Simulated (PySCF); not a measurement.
# CH6BBrClP: core binding energies at several levels of theory, part 4 of 4

PySCF 2.14.0. Atoms count from 0. Earlier steps stand in the parts before.

### Step 9. Core-electron binding energies: SCAN, X2C

Job settings and geometry (Å):

```
{"job": {"kind": "xps", "basis": "def2-TZVP"}, "charge": 0, "multiplicity": 1}
P      1.399897     0.141160     0.339132
B     -0.289191     0.448159    -0.631158
Br    -0.683148     2.388174    -0.214224
C     -1.408686    -0.528607    -0.030897
Cl    -0.782234    -2.226410     0.028426
H      2.385332     1.111384     0.052659
H      2.109231    -1.067414     0.148987
H      1.323714     0.220988     1.749189
H      0.004524     0.283512    -1.798294
H     -2.309155    -0.540809    -0.660707
H     -1.713846    -0.274462     0.994202
```

Level: delta-SCF UKS SCAN, def2-TZVP on the ionised atom, pcseg-1 elsewhere, spin-free X2C.

Output:

```text
ground state, core basis on atom 0 (P), 140 functions
  cycle   1  E = -3468.78872981  |g| = 3.13e-01
  cycle   2  E = -3468.77901886  |g| = 3.62e-01
  cycle   3  E = -3468.82308242  |g| = 7.54e-02
  cycle   4  E = -3468.82460102  |g| = 2.54e-02
  cycle   5  E = -3468.82477955  |g| = 7.31e-03
  cycle   6  E = -3468.82478975  |g| = 1.80e-03
  cycle   7  E = -3468.82479226  |g| = 5.55e-04
  cycle   8  E = -3468.82479295  |g| = 1.95e-04
  E(ground) = -3468.97068530 Eh
hole in P 1s of atom 0
  cycle   1  E = -3388.56957677  |g| = 3.20e+00
  cycle   2  E = -3383.85396367  |g| = 3.06e+00
  cycle   3  E = -3382.61472411  |g| = 2.47e+00
  cycle   4  E = -3389.38299825  |g| = 5.55e-01
  cycle   5  E = -3389.24744008  |g| = 7.55e-01
  cycle   6  E = -3389.58205053  |g| = 4.20e-02
  cycle   7  E = -3389.58276818  |g| = 2.74e-02
  cycle   8  E = -3389.58322774  |g| = 6.44e-03
  cycle   9  E = -3389.58324807  |g| = 2.66e-03
  cycle  10  E = -3389.58325369  |g| = 5.47e-04
  cycle  11  E = -3389.58325441  |g| = 1.91e-04
  E(ion) = -3389.73007463 Eh   <S^2> = 0.7518   hole on atom = 1.000   binding energy = 2156.247 eV
hole in P 2p of atom 0
  cycle   1  E = -3463.32172717  |g| = 1.33e+00
  cycle   2  E = -3458.98832005  |g| = 2.54e+00
  cycle   3  E = -3463.38977506  |g| = 6.20e-01
  cycle   4  E = -3463.68536157  |g| = 1.59e-01
  cycle   5  E = -3463.69344950  |g| = 9.81e-02
  cycle   6  E = -3463.70001400  |g| = 2.54e-02
  cycle   7  E = -3463.70045836  |g| = 5.13e-03
  cycle   8  E = -3463.70047274  |g| = 2.27e-03
  cycle   9  E = -3463.70047910  |g| = 1.15e-03
  cycle  10  E = -3463.70047791  |g| = 5.29e-04
  cycle  11  E = -3463.70047997  |g| = 2.45e-04
  E(ion) = -3463.85732278 Eh   <S^2> = 0.7534   hole on atom = 1.002   binding energy = 139.142 eV
  2p3/2 = 138.923 eV   2p1/2 = 139.798 eV
ground state, core basis on atom 1 (B), 138 functions
  cycle   1  E = -3468.80023337  |g| = 4.69e-02
  cycle   2  E = -3468.79954449  |g| = 6.33e-02
  cycle   3  E = -3468.80079755  |g| = 1.08e-02
  cycle   4  E = -3468.80083078  |g| = 3.01e-03
  cycle   5  E = -3468.80083556  |g| = 8.40e-04
  cycle   6  E = -3468.80083473  |g| = 1.21e-04
  E(ground) = -3468.97680929 Eh
hole in B 1s of atom 1
  cycle   1  E = -3461.18012069  |g| = 1.16e+00
  cycle   2  E = -3459.99526808  |g| = 1.75e+00
  cycle   3  E = -3461.49842637  |g| = 4.05e-01
  cycle   4  E = -3461.58556350  |g| = 1.61e-01
  cycle   5  E = -3461.59947547  |g| = 5.91e-02
  cycle   6  E = -3461.60138016  |g| = 1.28e-02
  cycle   7  E = -3461.60149829  |g| = 6.18e-03
  cycle   8  E = -3461.60154507  |g| = 3.49e-03
  cycle   9  E = -3461.60156148  |g| = 1.61e-03
  cycle  10  E = -3461.60156953  |g| = 5.13e-04
  cycle  11  E = -3461.60156732  |g| = 1.44e-04
  E(ion) = -3461.77629210 Eh   <S^2> = 0.7805   hole on atom = 1.000   binding energy = 195.936 eV
ground state, core basis on atom 3 (C), 138 functions
  cycle   1  E = -3468.80530186  |g| = 2.37e-02
  cycle   2  E = -3468.80513549  |g| = 3.23e-02
  cycle   3  E = -3468.80545116  |g| = 5.89e-03
  cycle   4  E = -3468.80545869  |g| = 1.99e-03
  cycle   5  E = -3468.80545805  |g| = 7.23e-04
  cycle   6  E = -3468.80546117  |g| = 9.88e-05
  E(ground) = -3468.98128397 Eh
hole in C 1s of atom 3
  cycle   1  E = -3457.52556102  |g| = 1.47e+00
  cycle   2  E = -3454.89026747  |g| = 2.25e+00
  cycle   3  E = -3457.69580252  |g| = 7.45e-01
  cycle   4  E = -3458.02838345  |g| = 3.36e-01
  cycle   5  E = -3458.07270371  |g| = 1.45e-01
  cycle   6  E = -3458.08519400  |g| = 2.27e-02
  cycle   7  E = -3458.08550943  |g| = 6.96e-03
  cycle   8  E = -3458.08554642  |g| = 4.10e-03
  cycle   9  E = -3458.08556202  |g| = 2.10e-03
  cycle  10  E = -3458.08556962  |g| = 8.48e-04
  cycle  11  E = -3458.08556949  |g| = 4.26e-04
  E(ion) = -3458.25656631 Eh   <S^2> = 0.7774   hole on atom = 1.000   binding energy = 291.834 eV
ground state, core basis on atom 4 (Cl), 140 functions
  cycle   1  E = -3468.81430731  |g| = 4.23e-02
  cycle   2  E = -3468.81414749  |g| = 3.85e-02
  cycle   3  E = -3468.81445046  |g| = 1.43e-02
  cycle   4  E = -3468.81450440  |g| = 3.67e-03
  cycle   5  E = -3468.81450639  |g| = 4.60e-04
  E(ground) = -3468.97548865 Eh
hole in Cl 1s of atom 4
  cycle   1  E = -3363.61469950  |g| = 3.72e+00
  cycle   2  E = -3362.56705731  |g| = 2.07e+00
  cycle   3  E = -3361.32619947  |g| = 2.12e+00
  cycle   4  E = -3364.58229640  |g| = 4.35e-01
  cycle   5  E = -3364.63670468  |g| = 3.66e-01
  cycle   6  E = -3364.71269196  |g| = 5.83e-02
  cycle   7  E = -3364.71486465  |g| = 1.90e-02
  cycle   8  E = -3364.71506663  |g| = 6.12e-03
  cycle   9  E = -3364.71509249  |g| = 1.86e-03
  cycle  10  E = -3364.71509580  |g| = 6.72e-04
  cycle  11  E = -3364.71510025  |g| = 1.54e-04
  E(ion) = -3364.88613322 Eh   <S^2> = 0.7523   hole on atom = 1.000   binding energy = 2832.416 eV
hole in Cl 2p of atom 4
  cycle   1  E = -3460.74945096  |g| = 1.62e+00
  cycle   2  E = -3459.29417139  |g| = 1.64e+00
  cycle   3  E = -3460.69784032  |g| = 8.48e-01
  cycle   4  E = -3461.17434432  |g| = 2.05e-01
  cycle   5  E = -3461.19367076  |g| = 1.57e-01
  cycle   6  E = -3461.20658644  |g| = 2.84e-02
  cycle   7  E = -3461.20701754  |g| = 1.16e-02
  cycle   8  E = -3461.20709599  |g| = 2.96e-03
  cycle   9  E = -3461.20710255  |g| = 1.05e-03
  cycle  10  E = -3461.20710355  |g| = 3.18e-04
  E(ion) = -3461.37577145 Eh   <S^2> = 0.7517   hole on atom = 1.001   binding energy = 206.799 eV
  2p3/2 = 206.205 eV   2p1/2 = 207.828 eV
```

Wall time 38 s (1 thread of Arm Neoverse V2, shared host); peak memory 0.45 GiB.

Binding energies by hole, beside the orbital energy of the ground state; the difference holds orbital relaxation and, for a density functional, its self-interaction error:

```
       hole  stands for                  environment  ΔSCF (eV; 2p as the shell's mean)  −ε (eV)   ⟨S²⟩
  P1s on P0          P0  phosphorus bonded to B, 3 H                            2156.25   2095.9  0.752
  P2p on P0          P0  phosphorus bonded to B, 3 H                             139.21    127.9  0.753
  B1s on B1          B1  boron bonded to C, Br, P, H                             195.94    180.4  0.780
  C1s on C3          C3   sp3 CH2 bonded to B and Cl                             291.83    274.6  0.777
Cl1s on Cl4         Cl4         chlorine bonded to C                            2832.42   2764.1  0.752
Cl2p on Cl4         Cl4         chlorine bonded to C                             206.75    193.4  0.752
```

With the spin-orbit splitting: P0 2p3/2 138.92, 2p1/2 139.80 eV; Cl4 2p3/2 206.21, 2p1/2 207.83 eV. The table gives each 2p level as the mean over the whole 2p shell (two parts 2p3/2, one part 2p1/2), which differs a little from the single hole in the log.

### Step 10. Core holes by ΔSCF: SCAN, non-relativistic

Same as in step 9 but for these lines:

```diff
@@ -1,2 +1,2 @@
-{"job": {"kind": "xps", "basis": "def2-TZVP"}, "charge": 0, "multiplicity": 1}
+{"job": {"kind": "xps", "x2c": false}, "charge": 0, "multiplicity": 1}
 P      1.399897     0.141160     0.339132
```

Level: delta-SCF UKS SCAN, pcX-2 on the ionised atom, pcseg-1 elsewhere, non-relativistic.

Output:

```text
ground state, core basis on atom 0 (P), 163 functions
  cycle   1  E = -3441.98721460  |g| = 4.52e-01
  cycle   2  E = -3441.97535219  |g| = 3.67e-01
  cycle   3  E = -3442.01116936  |g| = 1.65e-01
  cycle   4  E = -3442.01840839  |g| = 5.64e-02
  cycle   5  E = -3442.01938254  |g| = 8.20e-03
  cycle   6  E = -3442.01940080  |g| = 2.33e-03
  cycle   7  E = -3442.01940804  |g| = 5.04e-04
  cycle   8  E = -3442.01940773  |g| = 2.45e-04
  E(ground) = -3442.16370457 Eh
hole in P 1s of atom 0
  cycle   1  E = -3362.00764139  |g| = 4.68e+00
  cycle   2  E = -3357.38791607  |g| = 3.33e+00
  cycle   3  E = -3352.88391356  |g| = 2.62e+00
  cycle   4  E = -3362.03573118  |g| = 1.24e+00
  cycle   5  E = -3362.65932398  |g| = 9.15e-01
  cycle   6  E = -3363.11578458  |g| = 1.97e-01
  cycle   7  E = -3363.13997981  |g| = 5.51e-02
  cycle   8  E = -3363.14132569  |g| = 2.41e-02
  cycle   9  E = -3363.14163115  |g| = 9.29e-03
  cycle  10  E = -3363.14169085  |g| = 1.76e-03
  cycle  11  E = -3363.14169291  |g| = 5.92e-04
  cycle  12  E = -3363.14169463  |g| = 2.25e-04
  E(ion) = -3363.28563241 Eh   <S^2> = 0.7520   hole on atom = 1.000   binding energy = 2146.382 eV
hole in P 2p of atom 0
  cycle   1  E = -3436.52033660  |g| = 1.38e+00
  cycle   2  E = -3432.41144631  |g| = 2.53e+00
  cycle   3  E = -3436.57766391  |g| = 6.53e-01
  cycle   4  E = -3436.89354751  |g| = 1.51e-01
  cycle   5  E = -3436.89830892  |g| = 9.77e-02
  cycle   6  E = -3436.90435263  |g| = 3.09e-02
  cycle   7  E = -3436.90500113  |g| = 5.89e-03
  cycle   8  E = -3436.90501935  |g| = 2.34e-03
  cycle   9  E = -3436.90501974  |g| = 9.84e-04
  cycle  10  E = -3436.90502239  |g| = 5.89e-04
  cycle  11  E = -3436.90502426  |g| = 2.67e-04
  E(ion) = -3437.05923360 Eh   <S^2> = 0.7536   hole on atom = 1.002   binding energy = 138.900 eV
  2p3/2 = 138.676 eV   2p1/2 = 139.556 eV
ground state, core basis on atom 1 (B), 152 functions
  cycle   1  E = -3441.98135254  |g| = 5.37e-02
  cycle   2  E = -3441.98074360  |g| = 6.05e-02
  cycle   3  E = -3441.98185731  |g| = 1.46e-02
  cycle   4  E = -3441.98191318  |g| = 6.34e-03
  cycle   5  E = -3441.98192612  |g| = 1.19e-03
  cycle   6  E = -3441.98192834  |g| = 1.88e-04
  E(ground) = -3442.15675558 Eh
hole in B 1s of atom 1
  cycle   1  E = -3434.36199492  |g| = 1.18e+00
  cycle   2  E = -3433.10113430  |g| = 1.90e+00
  cycle   3  E = -3434.72294185  |g| = 3.48e-01
  cycle   4  E = -3434.77757339  |g| = 1.78e-01
  cycle   5  E = -3434.79519027  |g| = 5.33e-02
  cycle   6  E = -3434.79665237  |g| = 1.35e-02
  cycle   7  E = -3434.79676168  |g| = 7.16e-03
  cycle   8  E = -3434.79680711  |g| = 3.38e-03
  cycle   9  E = -3434.79682052  |g| = 1.81e-03
  cycle  10  E = -3434.79682525  |g| = 5.78e-04
  cycle  11  E = -3434.79682808  |g| = 1.57e-04
  E(ion) = -3434.96985262 Eh   <S^2> = 0.7840   hole on atom = 1.000   binding energy = 195.566 eV
ground state, core basis on atom 3 (C), 152 functions
  cycle   1  E = -3441.98803174  |g| = 4.36e-02
  cycle   2  E = -3441.98785628  |g| = 3.26e-02
  cycle   3  E = -3441.98805565  |g| = 2.04e-02
  cycle   4  E = -3441.98818184  |g| = 4.17e-03
  cycle   5  E = -3441.98818689  |g| = 8.66e-04
  cycle   6  E = -3441.98818585  |g| = 1.12e-04
  E(ground) = -3442.16216771 Eh
hole in C 1s of atom 3
  cycle   1  E = -3430.70982938  |g| = 1.51e+00
  cycle   2  E = -3428.02047799  |g| = 2.42e+00
  cycle   3  E = -3430.95174375  |g| = 6.90e-01
  cycle   4  E = -3431.22868909  |g| = 3.28e-01
  cycle   5  E = -3431.27534749  |g| = 1.38e-01
  cycle   6  E = -3431.28561919  |g| = 1.92e-02
  cycle   7  E = -3431.28583431  |g| = 6.87e-03
  cycle   8  E = -3431.28587175  |g| = 2.74e-03
  cycle   9  E = -3431.28587981  |g| = 1.91e-03
  cycle  10  E = -3431.28588759  |g| = 1.04e-03
  cycle  11  E = -3431.28588972  |g| = 4.76e-04
  E(ion) = -3431.45540841 Eh   <S^2> = 0.7790   hole on atom = 1.000   binding energy = 291.346 eV
ground state, core basis on atom 4 (Cl), 163 functions
  cycle   1  E = -3442.01070748  |g| = 3.21e-02
  cycle   2  E = -3442.01068387  |g| = 1.99e-02
  cycle   3  E = -3442.01074386  |g| = 1.22e-02
  cycle   4  E = -3442.01077763  |g| = 3.15e-03
  cycle   5  E = -3442.01078131  |g| = 7.12e-04
  cycle   6  E = -3442.01078216  |g| = 1.19e-04
  E(ground) = -3442.16914916 Eh
hole in Cl 1s of atom 4
  cycle   1  E = -3337.20202069  |g| = 5.42e+00
  cycle   2  E = -3336.27569883  |g| = 2.46e+00
  cycle   3  E = -3331.64867703  |g| = 2.76e+00
  cycle   4  E = -3338.28818400  |g| = 4.79e-01
  cycle   5  E = -3338.27408278  |g| = 5.32e-01
  cycle   6  E = -3338.43262909  |g| = 5.73e-02
  cycle   7  E = -3338.43442415  |g| = 2.84e-02
  cycle   8  E = -3338.43493137  |g| = 7.12e-03
  cycle   9  E = -3338.43496230  |g| = 1.97e-03
  cycle  10  E = -3338.43496705  |g| = 6.91e-04
  cycle  11  E = -3338.43496704  |g| = 1.58e-04
  E(ion) = -3338.60191084 Eh   <S^2> = 0.7527   hole on atom = 1.000   binding energy = 2818.208 eV
hole in Cl 2p of atom 4
  cycle   1  E = -3433.95798671  |g| = 1.70e+00
  cycle   2  E = -3432.55735535  |g| = 1.71e+00
  cycle   3  E = -3433.91228258  |g| = 8.62e-01
  cycle   4  E = -3434.39414966  |g| = 1.98e-01
  cycle   5  E = -3434.41085164  |g| = 1.54e-01
  cycle   6  E = -3434.42286693  |g| = 2.75e-02
  cycle   7  E = -3434.42325440  |g| = 1.18e-02
  cycle   8  E = -3434.42333790  |g| = 3.17e-03
  cycle   9  E = -3434.42334169  |g| = 1.17e-03
  cycle  10  E = -3434.42334315  |g| = 2.81e-04
  E(ion) = -3434.58999292 Eh   <S^2> = 0.7519   hole on atom = 1.001   binding energy = 206.239 eV
  2p3/2 = 205.639 eV   2p1/2 = 207.266 eV
```

It took 40 s on 1 thread of Arm Neoverse V2, shared host; peak memory 0.53 GiB.

The holes in one table. −ε is the ground-state orbital energy:

| hole | stands for | environment | ΔSCF (eV; 2p as the shell's mean) | −ε (eV) | ⟨S²⟩ |
| --- | --- | --- | --- | --- | --- |
| P1s on P0 | P0 | phosphorus bonded to B, 3 H | 2146.38 | 2089.2 | 0.752 |
| P2p on P0 | P0 | phosphorus bonded to B, 3 H | 138.97 | 127.9 | 0.754 |
| B1s on B1 | B1 | boron bonded to C, Br, P, H | 195.57 | 180.4 | 0.784 |
| C1s on C3 | C3 | sp3 CH2 bonded to B and Cl | 291.35 | 274.6 | 0.779 |
| Cl1s on Cl4 | Cl4 | chlorine bonded to C | 2818.21 | 2753.4 | 0.753 |
| Cl2p on Cl4 | Cl4 | chlorine bonded to C | 206.18 | 193.1 | 0.752 |

With the spin-orbit splitting: P0 2p3/2 138.68, 2p1/2 139.56 eV; Cl4 2p3/2 205.64, 2p1/2 207.27 eV. The table gives each 2p level as the mean over the whole 2p shell (two parts 2p3/2, one part 2p1/2), which differs a little from the single hole in the log.

### Step 11. Results

What follows sums up all 4 parts.

```
                                           quantity                 value
                                        point group                    C1
               rotational constants (main isotopes)  3.13, 0.88, 0.71 GHz
                   P1s binding energies, SCAN/pcX-2         P0 2152.22 eV
                   P2p binding energies, SCAN/pcX-2          P0 138.92 eV
                   B1s binding energies, SCAN/pcX-2          B1 195.62 eV
                   C1s binding energies, SCAN/pcX-2          C3 291.44 eV
                  Cl1s binding energies, SCAN/pcX-2        Cl4 2828.25 eV
                  Cl2p binding energies, SCAN/pcX-2         Cl4 206.19 eV
                  P1s binding energies, B3LYP/pcX-2         P0 2150.49 eV
                  P2p binding energies, B3LYP/pcX-2          P0 138.75 eV
                  B1s binding energies, B3LYP/pcX-2          B1 195.76 eV
                  C1s binding energies, B3LYP/pcX-2          C3 291.39 eV
                 Cl1s binding energies, B3LYP/pcX-2        Cl4 2825.85 eV
                 Cl2p binding energies, B3LYP/pcX-2         Cl4 205.78 eV
                   P1s binding energies, PBE0/pcX-2         P0 2149.78 eV
                   P2p binding energies, PBE0/pcX-2          P0 138.52 eV
                   B1s binding energies, PBE0/pcX-2          B1 195.18 eV
                   C1s binding energies, PBE0/pcX-2          C3 290.93 eV
                  Cl1s binding energies, PBE0/pcX-2        Cl4 2825.27 eV
                  Cl2p binding energies, PBE0/pcX-2         Cl4 205.62 eV
                    P1s binding energies, PBE/pcX-2         P0 2148.36 eV
                    P2p binding energies, PBE/pcX-2          P0 137.99 eV
                    B1s binding energies, PBE/pcX-2          B1 194.75 eV
                    C1s binding energies, PBE/pcX-2          C3 290.46 eV
                   Cl1s binding energies, PBE/pcX-2        Cl4 2823.77 eV
                   Cl2p binding energies, PBE/pcX-2         Cl4 205.14 eV
                     P1s binding energies, HF/pcX-2         P0 2153.48 eV
                     P2p binding energies, HF/pcX-2          P0 138.70 eV
                     B1s binding energies, HF/pcX-2          B1 195.54 eV
                     C1s binding energies, HF/pcX-2          C3 291.34 eV
                    Cl1s binding energies, HF/pcX-2        Cl4 2829.23 eV
                    Cl2p binding energies, HF/pcX-2         Cl4 205.64 eV
                   P1s binding energies, SCAN/pcX-1         P0 2152.30 eV
                   P2p binding energies, SCAN/pcX-1          P0 139.11 eV
                   B1s binding energies, SCAN/pcX-1          B1 195.59 eV
                   C1s binding energies, SCAN/pcX-1          C3 291.44 eV
                  Cl1s binding energies, SCAN/pcX-1        Cl4 2828.26 eV
                  Cl2p binding energies, SCAN/pcX-1         Cl4 206.29 eV
               P1s binding energies, SCAN/def2-TZVP         P0 2156.25 eV
               P2p binding energies, SCAN/def2-TZVP          P0 139.21 eV
               B1s binding energies, SCAN/def2-TZVP          B1 195.94 eV
               C1s binding energies, SCAN/def2-TZVP          C3 291.83 eV
              Cl1s binding energies, SCAN/def2-TZVP        Cl4 2832.42 eV
              Cl2p binding energies, SCAN/def2-TZVP         Cl4 206.75 eV
 P1s binding energies, SCAN/pcX-2, non-relativistic         P0 2146.38 eV
 P2p binding energies, SCAN/pcX-2, non-relativistic          P0 138.97 eV
 B1s binding energies, SCAN/pcX-2, non-relativistic          B1 195.57 eV
 C1s binding energies, SCAN/pcX-2, non-relativistic          C3 291.35 eV
Cl1s binding energies, SCAN/pcX-2, non-relativistic        Cl4 2818.21 eV
Cl2p binding energies, SCAN/pcX-2, non-relativistic         Cl4 206.18 eV
```

Single values in the summary come from the first run of each kind that ended normally (SCAN/pcX-2), which need not be the best level. The optimisation took 10 steps and gained 0.337 eV; among the close pairs (by a distance rule), P0–H6 changed most, from 1.360 to 1.414 Å. No frequency check was run at this level, so the end point may be a saddle.
